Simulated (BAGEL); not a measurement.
**CrClO2F (SMILES [O]=[Cr](=[O])([F])[Cl]) at HF/def2-SVP (density fitting with qzvpp-jkfit)**

What is the energy change on altering one bond length of CrClO2F at HF/def2-SVP (density fitting with qzvpp-jkfit)? 

Program for the calculation: BAGEL 1.2.2.

6 further runs of the same task are left out: 6 that didn't finish.

**1. The system as given**

CrClO2F has 5 atoms, charge 0, and is taken as a singlet. SMILES: `[O]=[Cr](=[O])([F])[Cl]`. The coordinates come from a PBE0-D4/def2-TZVP relaxation.

Bond lengths: O1–Cr2 1.535 Å, Cr2–O3 1.535 Å, Cr2–F4 1.701 Å, Cr2–Cl5 2.104 Å. Angles: O1–Cr2–O3 108.5°, O1–Cr2–F4 110.3°, O1–Cr2–Cl5 108.7°, O3–Cr2–F4 110.3°, O3–Cr2–Cl5 108.7°, F4–Cr2–Cl5 110.2°.

**2. The energy at HF/def2-SVP (density fitting with qzvpp-jkfit)**

input.json reads:

```json
{ "bagel" : [

{
  "title" : "molecule",
  "basis" : "svp",
  "df_basis" : "qzvpp-jkfit",
  "angstrom" : true,
  "geometry" : [
    { "atom" : "O", "xyz" : [   -0.329700,   -0.458500,    1.471800 ] },
    { "atom" : "Cr", "xyz" : [    0.020100,   -0.119200,    0.015800 ] },
    { "atom" : "O", "xyz" : [    1.406000,   -0.699100,   -0.301300 ] },
    { "atom" : "F", "xyz" : [   -1.146500,   -0.769700,   -1.037900 ] },
    { "atom" : "Cl", "xyz" : [    0.100000,    1.972900,   -0.189800 ] }
  ]
},
{
  "title" : "hf"
},
{
  "title" : "print",
  "file" : "orbitals.molden",
  "orbitals" : true
}

]}
```

On the command line:

```
BAGEL_NUM_THREADS=1 BAGEL input.json > input.out
```

Log:

```text
* using 1 threads per process

  ===============================================================
  ===============================================================

  *** Geometry ***

  { "atom" : "O", "xyz" : [     -0.623043,     -0.866439,      2.781299 ] },
  { "atom" : "Cr", "xyz" : [      0.037983,     -0.225255,      0.029858 ] },
  { "atom" : "O", "xyz" : [      2.656955,     -1.321108,     -0.569374 ] },
  { "atom" : "F", "xyz" : [     -2.166571,     -1.454522,     -1.961347 ] },
  { "atom" : "Cl", "xyz" : [      0.188973,      3.728241,     -0.358670 ] },

  Number of auxiliary basis functions:      623

  Since a DF basis is specified, we compute 2- and 3-index integrals:
    o Being stored without compression. Storage requirement is 0.041 GB

  Number of basis functions:       91
  Number of electrons      :       66

    * METHOD: MOLECULE                             0.41

  *** RHF ***

  === Nuclear Repulsion ===
   418.6535920416

      * DIIS with orbital gradients will be used.

  === RHF iteration (svp) ===
      0      -1750.10757787          0.04182361           0.17
      1      -1740.23269990          0.13320075           0.17
      2      -1751.16269943          0.00739719           0.17
      3      -1751.19451989          0.00374901           0.17
      4      -1751.20444731          0.00087613           0.17
      5      -1751.20554508          0.00071741           0.17
      6      -1751.20627808          0.00049629           0.17
      7      -1751.20693048          0.00015931           0.17
      8      -1751.20697290          0.00015212           0.17
      9      -1751.20702695          0.00005477           0.17
     10      -1751.20703475          0.00004640           0.17
     11      -1751.20704281          0.00003608           0.17
     12      -1751.20705162          0.00002856           0.17
     13      -1751.20705738          0.00002068           0.17
     14      -1751.20706122          0.00002198           0.17
     15      -1751.20706223          0.00001591           0.17
[... 36 lines of this table left out ...]
     52      -1751.20706522          0.00000002           0.17
     53      -1751.20706522          0.00000002           0.17
     54      -1751.20706522          0.00000002           0.17
     55      -1751.20706522          0.00000002           0.17
     56      -1751.20706522          0.00000001           0.17
     57      -1751.20706522          0.00000001           0.17
     58      -1751.20706521          0.00000001           0.17
     59      -1751.20706522          0.00000001           0.17
    * SCF iteration converged.

    * Permanent dipole moment:
           (   -0.119380,    -0.313530,    -0.074422) a.u.

    * METHOD: HF                                  10.52

    * METHOD: PRINT                                0.01

  ===============================================================
```

Run time: 11 s. Hardware: 1 thread of Arm Neoverse V2, shared host; peak memory 0.17 GiB.

**3. The distorted shape, same level**

input.json reads:

```json
{ "bagel": [

{
  "title": "molecule",
  "basis": "svp",
  "df_basis": "qzvpp-jkfit",
  "angstrom": true,
  "geometry": [
    { "atom": "O", "xyz": [      -0.341687,      -0.772364,       1.502645 ] },
    { "atom": "Cr", "xyz": [       0.008113,      -0.433064,       0.046645 ] },
    { "atom": "O", "xyz": [       1.394013,      -1.012964,      -0.270455 ] },
    { "atom": "F", "xyz": [      -1.158487,      -1.083564,      -1.007055 ] },
    { "atom": "Cl", "xyz": [       0.100000,       1.972900,      -0.189800 ] }
  ]
},

{ "title": "hf" },

{ "title": "print", "file": "orbitals.molden", "orbitals": true }

]}
```

On the command line:

```
BAGEL_NUM_THREADS=1 BAGEL input.json > input.out
```

Log:

```text
* using 1 threads per process

  ===============================================================
  ===============================================================

  *** Geometry ***

  { "atom" : "O", "xyz" : [     -0.645695,     -1.459556,      2.839588 ] },
  { "atom" : "Cr", "xyz" : [      0.015331,     -0.818372,      0.088146 ] },
  { "atom" : "O", "xyz" : [      2.634303,     -1.914225,     -0.511086 ] },
  { "atom" : "F", "xyz" : [     -2.189223,     -2.047639,     -1.903058 ] },
  { "atom" : "Cl", "xyz" : [      0.188973,      3.728241,     -0.358670 ] },

  Number of auxiliary basis functions:      623

  Since a DF basis is specified, we compute 2- and 3-index integrals:
    o Being stored without compression. Storage requirement is 0.041 GB

  Number of basis functions:       91
  Number of electrons      :       66

    * METHOD: MOLECULE                             0.41

  *** RHF ***

  === Nuclear Repulsion ===
   399.0281628960

      * DIIS with orbital gradients will be used.

  === RHF iteration (svp) ===
      0      -1749.97105206          0.04327932           0.17
      1      -1739.32745889          0.13262034           0.16
      2      -1751.13151815          0.00860696           0.16
      3      -1751.17309695          0.00417203           0.16
      4      -1751.18531214          0.00092387           0.16
      5      -1751.18684853          0.00051422           0.16
      6      -1751.18763518          0.00048576           0.16
      7      -1751.18811725          0.00034306           0.16
      8      -1751.18850469          0.00016160           0.16
      9      -1751.18854653          0.00007514           0.16
     10      -1751.18856184          0.00006678           0.16
     11      -1751.18858303          0.00005019           0.16
     12      -1751.18860362          0.00004093           0.16
     13      -1751.18861715          0.00003334           0.16
     14      -1751.18862606          0.00003206           0.16
     15      -1751.18863121          0.00002778           0.16
[... 43 lines of this table left out ...]
     59      -1751.18864245          0.00000003           0.16
     60      -1751.18864245          0.00000002           0.16
     61      -1751.18864245          0.00000002           0.16
     62      -1751.18864245          0.00000002           0.16
     63      -1751.18864245          0.00000002           0.16
     64      -1751.18864245          0.00000002           0.16
     65      -1751.18864245          0.00000001           0.16
     66      -1751.18864245          0.00000001           0.16
    * SCF iteration converged.

    * Permanent dipole moment:
           (   -0.121164,     0.168596,    -0.141548) a.u.

    * METHOD: HF                                  11.25

    * METHOD: PRINT                                0.01

  ===============================================================
```

Wall time 12 s (1 thread of Arm Neoverse V2, shared host); peak memory 0.17 GiB.

**4. What came out**

At HF/def2-SVP (density fitting with qzvpp-jkfit):

```
                                                           quantity           value
                                          first shape: total energy  -1751.20707 Eh
                                         first shape: dipole moment          0.87 D
                                           first shape: HOMO energy       -13.66 eV
                                           first shape: LUMO energy        -1.65 eV
                                         first shape: HOMO–LUMO gap        12.01 eV
                                      distorted shape: total energy  -1751.18864 Eh
                                     distorted shape: dipole moment          0.64 D
                                       distorted shape: HOMO energy       -13.01 eV
                                       distorted shape: LUMO energy        -2.61 eV
                                     distorted shape: HOMO–LUMO gap        10.40 eV
energy change with the Cr2–Cl5 bond stretched from 2.104 to 2.419 Å        0.501 eV
```

In words: With the Cr2–Cl5 bond stretched from 2.104 to 2.419 Å the energy rises by 0.50 eV (11.6 kcal/mol). The first shape isn't relaxed at this level, so the change isn't measured from a minimum.
